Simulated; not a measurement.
## C2H5NSi, SMILES C#C[SiH2]N: vertical energies of changing the electron count

Program: the DFT code, driven from Python.

`ip_c2h5nsi.py`
```python
'''Removing and adding an electron on C2H5NSi at fixed geometry.'''

import dft as az


def total_energy(molecule, charge=0, unpaired=0):
    calc = (
        molecule.calculation()
        .basis(gaussian='def2-SVPD')
        .functional('r2SCAN')
    )
    if charge:
        calc = calc.charge(charge)
    if unpaired:
        calc = calc.spin('collinear', total=unpaired)
    report = calc.run().report
    if report['published_state_doubts']:
        print('  doubts:', report['published_state_doubts'])
    return report['free_energy_ev']

GEOMETRY = '''
C    -0.04650    0.47790   -2.24520
C     0.15540    0.41390   -1.08870
Si    0.51020    0.24440    0.71610
N    -0.51000   -0.83220    1.39040
H    -0.31690    0.61110   -3.31250
H     0.38060    1.54250    1.44120
H     1.91100   -0.33500    0.95070
H    -0.48210   -1.70230    0.87670
H    -1.51330   -0.46670    1.25420
'''

c2h5nsi = az.Crystal.molecule()
for line in GEOMETRY.strip().splitlines():
    symbol, *xyz = line.split()
    c2h5nsi = c2h5nsi.atom(symbol, [float(v) for v in xyz])

# total-energy differences at one geometry
parent = total_energy(c2h5nsi, 0, 0)
cation = total_energy(c2h5nsi, 1, 1)
print(f'E(N)   = {parent:.5f} eV')
print(f'E(N-1) = {cation:.5f} eV  (1 unpaired)')
print(f'vertical ionisation energy {cation - parent:.3f} eV')
anion = total_energy(c2h5nsi, -1, 1)
print(f'E(N+1) = {anion:.5f} eV  (1 unpaired)')
print(f'vertical electron affinity {parent - anion:.3f} eV' + ('' if anion < parent else ' (unbound in this basis)'))
print(f'fundamental gap IP - EA = {cation + anion - 2 * parent:.3f} eV')
```

```console
$ python ip_c2h5nsi.py
E(N)   = -11513.44348 eV
E(N-1) = -11503.52177 eV  (1 unpaired)
vertical ionisation energy 9.922 eV
E(N+1) = -11512.22837 eV  (1 unpaired)
vertical electron affinity -1.215 eV (unbound in this basis)
fundamental gap IP - EA = 11.137 eV
```

At this unrelaxed geometry removing an electron costs 9.92 eV and an added one is unbound in this basis (by 1.22 eV).

What to keep in mind:
- These settings explore the input space; basis and method may be short of convergence.
- The geometry is a force-field or estimated start, not a minimum of this method, and the basis set is short of its limit. All parts are taken at fixed geometry, without zero-point energy. At an unrelaxed start these energies can be a whole eV from those at the minimum, and a small affinity can change sign.
- A negative electron affinity means that the anion is unbound here; its size hangs on the basis and tends to about zero as the basis grows, and so does its part in any gap built on it.
- The whole script took 55 s on 1 thread of Arm Neoverse V2, on a shared host, peak memory 0.4 GiB.

(Lines on the test bed's own set-up are left out of the output.)
